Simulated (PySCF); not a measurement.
# C₅H₆F₃P: runs on many settings

Which settings matter for C₅H₆F₃P (`C=C[C@@H]1P[C@@H]1C(F)(F)F`)?

The runs use PySCF 2.14.0, with density-fitted response routines of our own; the level of theory stands in each step. All values are computed, except where a source is named. Atoms count from 0, in the outputs and in this text.

### 1 The molecule as given

15 atoms, charge 0, multiplicity 1; geometry from: GFN2-xTB.

Bonds of the start (Å): C0–C1 1.32, C1–C2 1.47, C2–P3 1.87, P3–C4 1.85, C4–C5 1.50, C5–F6 1.34, C5–F7 1.35, C5–F8 1.34, C4–C2 1.51, C0–H9 1.08, C0–H10 1.08, C1–H11 1.08, C2–H12 1.09, P3–H13 1.40, C4–H14 1.09.

### 2 Shielding tensors: PBE0/pcSseg-1

Job settings and geometry (Å):

```
{"job": {"kind": "nmr", "xc": "PBE0", "basis": "pcSseg-1"}, "charge": 0, "multiplicity": 1}
C     -2.082748     1.437853     0.022262
C     -1.144643     0.552133     0.319352
C     -0.376335    -0.169935    -0.700839
P     -0.154873    -2.026531    -0.577374
C      1.049722    -0.622331    -0.462989
C      1.765335    -0.275034     0.806081
F      3.006848    -0.786021     0.818773
F      1.906509     1.054617     0.964374
F      1.169273    -0.719005     1.924212
H     -2.325801     1.688064    -0.996932
H     -2.635654     1.949889     0.789096
H     -0.924297     0.322012     1.352576
H     -0.566941     0.179013    -1.712892
H     -0.417943    -2.073583     0.795642
H      1.727134    -0.503153    -1.305702
```

With the program's defaults for keys left out, this is: GIAO PBE0/pcSseg-1 NMR shielding, non-relativistic, gas phase.

Command:

```console
OMP_NUM_THREADS=1 python probes_run.py task.json out
```

This one command runs all jobs of the session in turn.

Log:

```text
coarse grid: 14032 points
cycle   1  E = -834.0717518266  dE =  1.445e+00  |g| = 8.961e-01  |ddm| = 3.609e+00
cycle   2  E = -833.9372800551  dE =  1.345e-01  |g| = 1.318e+00  |ddm| = 1.186e+00
cycle   3  E = -834.2122112275  dE = -2.749e-01  |g| = 7.908e-02  |ddm| = 7.381e-01
cycle   4  E = -834.2130770441  dE = -8.658e-04  |g| = 4.955e-02  |ddm| = 1.110e-01
cycle   5  E = -834.2136449077  dE = -5.679e-04  |g| = 1.342e-02  |ddm| = 5.811e-02
cycle   6  E = -834.2136894805  dE = -4.457e-05  |g| = 3.400e-03  |ddm| = 1.641e-02
cycle   7  E = -834.2136919498  dE = -2.469e-06  |g| = 1.087e-03  |ddm| = 3.369e-03
final grid: 135016 points
cycle   8  E = -834.2873702684  dE = -5.408e-05  |g| = 8.561e-03  |ddm| = 3.918e-02
cycle   9  E = -834.2873516629  dE =  1.861e-05  |g| = 1.233e-02  |ddm| = 1.952e-02
cycle  10  E = -834.2873882668  dE = -3.660e-05  |g| = 1.083e-03  |ddm| = 1.268e-02
cycle  11  E = -834.2873885008  dE = -2.340e-07  |g| = 4.059e-04  |ddm| = 1.404e-03
cycle  12  E = -834.2873885359  dE = -3.516e-08  |g| = 1.408e-04  |ddm| = 4.138e-04
cycle  13  E = -834.2873885403  dE = -4.375e-09  |g| = 3.940e-05  |ddm| = 1.480e-04
cycle  14  E = -834.2873885407  dE = -3.797e-10  |g| = 9.232e-06  |ddm| = 4.829e-05
converged SCF energy = -834.2873885407

GIAO shielding tensors (ppm)
atom      isotropic    diamagn.    paramagn.     s11        s22        s33       span
  0 C       63.080     252.955    -189.875    -53.797     82.866    160.171    213.969
  1 C       42.606     254.307    -211.701    -77.650     56.113    149.354    227.004
  2 C      156.519     252.976     -96.457    121.038    151.788    196.731     75.692
  3 P      573.824     965.070    -391.246    377.892    495.140    848.439    470.548
  4 C      158.144     256.689     -98.546    128.965    149.280    196.186     67.222
  5 C       51.803     239.650    -187.847     42.806     52.921     59.683     16.878
  6 F      240.306     469.525    -229.219    150.819    228.224    341.875    191.056
  7 F      240.750     475.477    -234.727    148.545    237.049    336.655    188.109
  8 F      246.371     475.950    -229.578    164.783    253.346    320.985    156.202
  9 H       25.927      30.853      -4.926     21.609     25.266     30.905      9.296
 10 H       26.219      29.138      -2.918     22.460     25.114     31.084      8.624
 11 H       25.788      32.315      -6.527     22.172     23.797     31.395      9.223
 12 H       29.430      32.501      -3.071     23.707     26.512     38.070     14.363
 13 H       30.887      30.568       0.320     23.642     28.612     40.407     16.765
 14 H       29.570      30.475      -0.905     23.066     27.284     38.360     15.293
```

It took 50 s on 1 thread of Arm Neoverse V1, shared host; peak memory 0.84 GiB.

Shifts follow as δ = σ(reference) − σ, with reference shieldings (ppm) from runs at the same level and on the same kind of geometry: 1H TMS 31.72, 13C TMS 186.9, 19F CFCl3 170.9, 31P H3PO4 318.4. The references are single molecules in the gas phase, so shifts against H2O, NH3, PH3, H3PO4 or CFCl3 are not on the usual liquid scales and can be off by tens of ppm. Atoms listed in one row are averaged.

| atoms | environment | σ (ppm) | δ (ppm) | δ scaled to CDCl3 |
| --- | --- | --- | --- | --- |
| C1 | alkene CH | 42.6 | 144.3 | 138.9 |
| C5 | CF3 carbon | 51.8 | 135.1 | 130.0 |
| C0 | terminal =CH2 carbon | 63.1 | 123.8 | 119.0 |
| C2 | three-membered-ring carbon | 156.5 | 30.4 | 27.8 |
| C4 | three-membered-ring carbon | 158.1 | 28.8 | 26.2 |
| H11 | hydrogen on an alkene CH | 25.79 | 5.93 | 5.69 |
| H9 | hydrogen on a terminal =CH2 carbon | 25.93 | 5.79 | 5.56 |
| H10 | hydrogen on a terminal =CH2 carbon | 26.22 | 5.50 | 5.29 |
| H12 | hydrogen on a three-membered-ring carbon | 29.43 | 2.29 | 2.26 |
| H14 | hydrogen on a three-membered-ring carbon | 29.57 | 2.15 | 2.13 |
| H13 | hydrogen on a phosphorus bonded to 2 C, in a 3-membered ring | 30.89 | 0.83 | – |
| P3 | phosphorus bonded to 2 C, H, in a 3-membered ring | 573.8 | -255.4 | – |
| F6, F7, F8 | fluorine of a CF3 group | 242.5 | -71.5 | – |

The scaled column applies a straight-line fit of computed shieldings to shifts measured in CDCl3; 19F shifts take a fit of their own (root-mean-square error 0.16 ppm for H, 1.9 ppm for C).

The run also stored atomic charges by several schemes (e):

| atoms | Mulliken | IAO | Hirshfeld | ESP fit |
| --- | --- | --- | --- | --- |
| C0 | -0.13 | -0.32 | -0.10 | -0.46 |
| C1 | -0.14 | -0.14 | -0.05 | -0.08 |
| C2 | -0.35 | -0.25 | -0.06 | -0.04 |
| P3 | 0.27 | 0.28 | 0.10 | -0.14 |
| C4 | -0.44 | -0.33 | -0.10 | -0.34 |
| C5 | 0.87 | 0.80 | 0.26 | 0.68 |
| F6, F7, F8 | -0.27 | -0.28 | -0.09 | -0.22 |

Mayer bond orders: C0–C1 1.96, C1–C2 1.03, C2–P3 0.89, P3–C4 0.91, C4–C5 0.99, C5–F6 1.00, C5–F7 1.00, C5–F8 0.97, C4–C2 0.89.

Ring of atoms C2, P3, C4: NICS(0) -38.5, NICS(1) -9.5, NICS(1)zz -21.9 ppm (means of both faces). The ring holds saturated atoms, so no π current runs round it: these values come from its σ bonds, any local π bonds and neighbouring rings, and say nothing of aromaticity.

The two faces differ (NICS(1)zz -19.1 and -24.7 ppm, in the same order).

In rings of three or four atoms NICS is ruled by the nearby σ bonds, so it says little on aromaticity.

The fields below are evaluated on a grid from the run's orbitals.

Frontier orbitals at PBE0/pcSseg-1, with the share of their density that lies nearest to each atom:

| orbital | energy (eV) | lies on |
| --- | --- | --- |
| HOMO | -7.19 | C0 28 %; P3 23 %; C1 17 % |
| LUMO | -0.66 | P3 35 %; C0, C1 about 13 % each; C2, C4 about 9 % each |

ELF in a plane through or near 6 of the atoms.

Ten even steps from '0' (0.00) to '9' (1.00):
```
0000000000000000000000000000
0000000000000000000000000000
0000000000000000000000000000
0000000000000000000000000000
0000000000000000000024300000
0000010000000001100399970000
0000254202210015411699993000
0000478633420027654799993000
0001588762230026468269850000
0000488744883146148616410000
0000266416856669756588610000
0000021004346812621589830000
0000000015646612610278610000
0000000014552368840012100000
0000000001111136740000000000
0000000000011002210000000000
0000000000011000000000000000
0000000000000000000000000000
0000000000000000000000000000
0000000000000000000000000000
```
The map spans 11.5 Å across and 8.4 Å up, centred on the molecule. Atoms in the plane (x, y in Å): C0 (2.5, 0.3), C1 (1.2, 0.3), C2 (0.4, -0.9), C4 (-1.1, -0.7), C5 (-1.8, 0.7), H10 (3.1, 1.2).

log10 of the density (e/Å³) in the same plane.

Ten even steps from ' ' (-4.0) to '@' (1.3):
```
                                                        
                                                        
                    ..                                  
              ..::------::..............::::....        
        ..::::----======----::----------------::..      
      ..--======++++++++====--==========++++++==::..    
    ..--==++************++====++++++++********==--..    
    ::==++############**++==++********######**++--::    
    ::==**%%%%%%##%%%%##++++**########%%%%##**++--::    
    ::==++##%%%%####%%##******##%%%%%%@@%%##**==--::    
    ..--++********##########################**==--..    
      ::--==++++++**##@@####%%%%##**********++==--..    
        ::----==++**########%%%%##++++++++++==--::..    
          ..----==**********####**++========--::..      
          ..::--==++++++++++******++----::::::..        
            ..::--====++++++++++====--::....            
            ....::--==========----::::..                
              ....::----------::::..                    
                ....::::::::::..                        
                    ........                            
```
The map spans 11.5 Å across and 8.4 Å up, centred on the molecule. Atoms in the plane (x, y in Å): C0 (2.5, 0.3), C1 (1.2, 0.3), C2 (0.4, -0.9), C4 (-1.1, -0.7), C5 (-1.8, 0.7), H10 (3.1, 1.2).

On the surface of density 0.002 e/bohr³ the electrostatic potential runs from -0.63 V near F7 to 1.26 V near H14.

### 3 TDDFT and polarisability: PBE0/def2-SVPD

Settings changed since step 2:

```diff
@@ -1,2 +1,2 @@
-{"job": {"kind": "nmr", "xc": "PBE0", "basis": "pcSseg-1"}, "charge": 0, "multiplicity": 1}
+{"job": {"kind": "uv", "xc": "PBE0", "basis": "def2-SVPD", "nstates": 6, "ntriplets": 2}, "charge": 0, "multiplicity": 1}
 C     -2.082748     1.437853     0.022262
```

With the program's defaults for keys left out, this is: TDDFT PBE0/def2-SVPD, vertical, gas phase, core orbitals frozen in the response.

Log:

```text
coarse grid: 14032 points
cycle   1  E = -833.6661023701  dE =  1.378e+00  |g| = 8.425e-01  |ddm| = 6.696e+00
cycle   2  E = -833.5439824731  dE =  1.221e-01  |g| = 1.225e+00  |ddm| = 2.476e+00
cycle   3  E = -833.7976903315  dE = -2.537e-01  |g| = 7.931e-02  |ddm| = 1.463e+00
cycle   4  E = -833.7986763090  dE = -9.860e-04  |g| = 4.458e-02  |ddm| = 2.223e-01
cycle   5  E = -833.7991413448  dE = -4.650e-04  |g| = 1.318e-02  |ddm| = 9.732e-02
cycle   6  E = -833.7991864006  dE = -4.506e-05  |g| = 3.127e-03  |ddm| = 3.202e-02
cycle   7  E = -833.7991885879  dE = -2.187e-06  |g| = 9.803e-04  |ddm| = 7.278e-03
final grid: 135016 points
cycle   8  E = -833.9038757326  dE = -5.628e-05  |g| = 8.505e-03  |ddm| = 2.422e-01
cycle   9  E = -833.9038565498  dE =  1.918e-05  |g| = 1.224e-02  |ddm| = 3.541e-02
cycle  10  E = -833.9038937376  dE = -3.719e-05  |g| = 1.066e-03  |ddm| = 2.084e-02
cycle  11  E = -833.9038939875  dE = -2.500e-07  |g| = 4.137e-04  |ddm| = 3.215e-03
cycle  12  E = -833.9038940269  dE = -3.940e-08  |g| = 1.303e-04  |ddm| = 9.881e-04
cycle  13  E = -833.9038940307  dE = -3.762e-09  |g| = 4.287e-05  |ddm| = 2.898e-04
cycle  14  E = -833.9038940312  dE = -4.704e-10  |g| = 9.005e-06  |ddm| = 1.150e-04
converged SCF energy = -833.9038940312

Static polarisability (au): isotropic 87.921, principal 71.071 82.130 110.562

Singlet excitations
state   eV       nm        f      main configurations
  1   5.7233    216.6   0.20718   H->L 0.81, H->L+1 0.16
  2   6.3941    193.9   0.13625   H->L+1 0.52, H->L+2 0.21, H-1->L 0.15
  3   6.5782    188.5   0.01400   H-1->L 0.65, H->L+2 0.27
  4   6.7563    183.5   0.29701   H->L+2 0.47, H->L+1 0.22, H-1->L 0.13
  5   6.8604    180.7   0.02058   H->L+3 0.92
  6   7.2712    170.5   0.00498   H-1->L+1 0.45, H-2->L 0.42

Triplet excitations (Tamm-Dancoff, eV): 3.9775 5.0846
```

It took 78 s on 1 thread of Arm Neoverse V1, shared host; peak memory 0.96 GiB.

Frontier orbitals and where they lie:

| orbital | eV | atoms |
| --- | --- | --- |
| HOMO−3 | -10.27 | C1 22 %, C0 17 %, C2 14 % |
| HOMO−2 | -9.29 | P3 28 %, C4 16 %, C1 16 % |
| HOMO−1 | -8.42 | P3 50 %, C4 18 %, C2 10 % |
| HOMO | -7.21 | C0 28 %, P3 23 %, C1 22 % |
| LUMO | -0.71 | P3 36 %, C0 16 %, C1 13 % |
| LUMO+1 | 0.18 | P3 30 %, C0 14 %, C1 13 % |
| LUMO+2 | 0.52 | P3 33 %, C2 9 %, H12 9 % |

With each of the 6 states as a Gaussian band of 0.4 eV half-width at 1/e, the curve within the window shown has maxima at 215 nm (ε 8,800), 186 nm (ε 16,000) L/(mol cm). Beyond the last state computed it falls off for lack of states. The curve at chosen wavelengths:

(nm, ε (L/mol/cm)): (164, 342), (167, 964), (170, 2347), (173, 4800), (176, 8213), (180, 12966), (183, 15392), (186, 16166), (189, 15369), (192, 13546), (195, 11377), (198, 9448), (201, 8143), (205, 7579), (208, 7853), (211, 8364), (214, 8746), (217, 8731), (220, 8216), (223, 7264), (226, 6038), (230, 4311), (233, 3144), (236, 2182), (239, 1446), (242, 919)

Leading natural transition orbitals of singlet state 4: the hole lies on P3 28 %; C0 23 %; C2 16 %; the particle on C0, C1 about 16 % each; H9, H12 about 12 % each; P3 8 %.

Leading natural transition orbitals of singlet state 1: the hole lies on C0 27 %; P3 24 %; C1 16 %; the particle on P3 43 %; C4 13 %; H13 12 %.

Ground-state properties from the same run:

| property | computed |
| --- | --- |
| dipole moment (D) | 1.97 |
| polarisability (Å³) | 13.03 |
| HOMO–LUMO gap (eV) | 6.50 |
| −ε(HOMO) (eV) | 7.21 |

### 4 Nuclear shieldings: X3LYP/pcSseg-1

Settings changed since step 3:

```diff
@@ -1,2 +1,2 @@
-{"job": {"kind": "uv", "xc": "PBE0", "basis": "def2-SVPD", "nstates": 6, "ntriplets": 2}, "charge": 0, "multiplicity": 1}
+{"job": {"kind": "nmr", "xc": "X3LYP", "basis": "pcSseg-1", "pop": true}, "charge": 0, "multiplicity": 1}
 C     -2.082748     1.437853     0.022262
```

With the program's defaults for keys left out, this is: GIAO X3LYP/pcSseg-1 NMR shielding, non-relativistic, gas phase.

Log:

```text
coarse grid: 14032 points
cycle   1  E = -834.4931440044  dE =  1.414e+00  |g| = 9.486e-01  |ddm| = 3.598e+00
cycle   2  E = -834.3139527896  dE =  1.792e-01  |g| = 1.457e+00  |ddm| = 1.298e+00
cycle   3  E = -834.6481796681  dE = -3.342e-01  |g| = 8.618e-02  |ddm| = 8.139e-01
cycle   4  E = -834.6492087455  dE = -1.029e-03  |g| = 5.483e-02  |ddm| = 1.202e-01
cycle   5  E = -834.6498896407  dE = -6.809e-04  |g| = 1.514e-02  |ddm| = 6.269e-02
cycle   6  E = -834.6499473489  dE = -5.771e-05  |g| = 3.985e-03  |ddm| = 1.934e-02
cycle   7  E = -834.6499507325  dE = -3.384e-06  |g| = 1.313e-03  |ddm| = 3.857e-03
final grid: 135016 points
cycle   8  E = -834.7268660661  dE = -4.570e-05  |g| = 6.754e-03  |ddm| = 3.279e-02
cycle   9  E = -834.7268565950  dE =  9.471e-06  |g| = 9.783e-03  |ddm| = 1.150e-02
cycle  10  E = -834.7268752004  dE = -1.861e-05  |g| = 8.087e-04  |ddm| = 7.417e-03
cycle  11  E = -834.7268753460  dE = -1.456e-07  |g| = 2.268e-04  |ddm| = 1.140e-03
cycle  12  E = -834.7268753566  dE = -1.062e-08  |g| = 9.634e-05  |ddm| = 2.565e-04
cycle  13  E = -834.7268753585  dE = -1.878e-09  |g| = 3.003e-05  |ddm| = 1.081e-04
cycle  14  E = -834.7268753587  dE = -2.055e-10  |g| = 8.662e-06  |ddm| = 3.581e-05
converged SCF energy = -834.7268753587

GIAO shielding tensors (ppm)
atom      isotropic    diamagn.    paramagn.     s11        s22        s33       span
  0 C       59.450     252.245    -192.796    -57.540     80.833    155.056    212.596
  1 C       36.345     253.808    -217.463    -84.978     50.375    143.639    228.618
  2 C      150.729     252.811    -102.082    114.265    144.968    192.953     78.688
  3 P      553.520     965.223    -411.702    354.312    469.153    837.096    482.783
  4 C      152.365     256.733    -104.368    122.283    142.761    192.051     69.769
  5 C       44.601     239.533    -194.933     34.985     45.770     53.047     18.063
  6 F      237.427     470.094    -232.667    146.370    224.641    341.271    194.901
  7 F      237.869     476.510    -238.640    144.116    233.787    335.705    191.588
  8 F      243.245     477.131    -233.885    160.478    249.563    319.696    159.218
  9 H       26.159      31.196      -5.037     21.954     25.509     31.013      9.058
 10 H       26.467      29.301      -2.834     22.780     25.369     31.252      8.472
 11 H       25.944      32.867      -6.923     22.331     23.937     31.564      9.234
 12 H       29.612      32.748      -3.136     24.058     26.879     37.899     13.842
 13 H       31.097      31.067       0.030     23.944     28.946     40.401     16.457
 14 H       29.743      30.692      -0.949     23.399     27.671     38.160     14.760
```

Wall time 35 s (1 thread of Arm Neoverse V1, shared host); peak memory 0.85 GiB.

Key values: δ C1 145.8, C5 137.6, C0 122.7, C2 31.4, H11 5.87, H9 5.65 ppm.

(Part 1 of 2 ends here.)
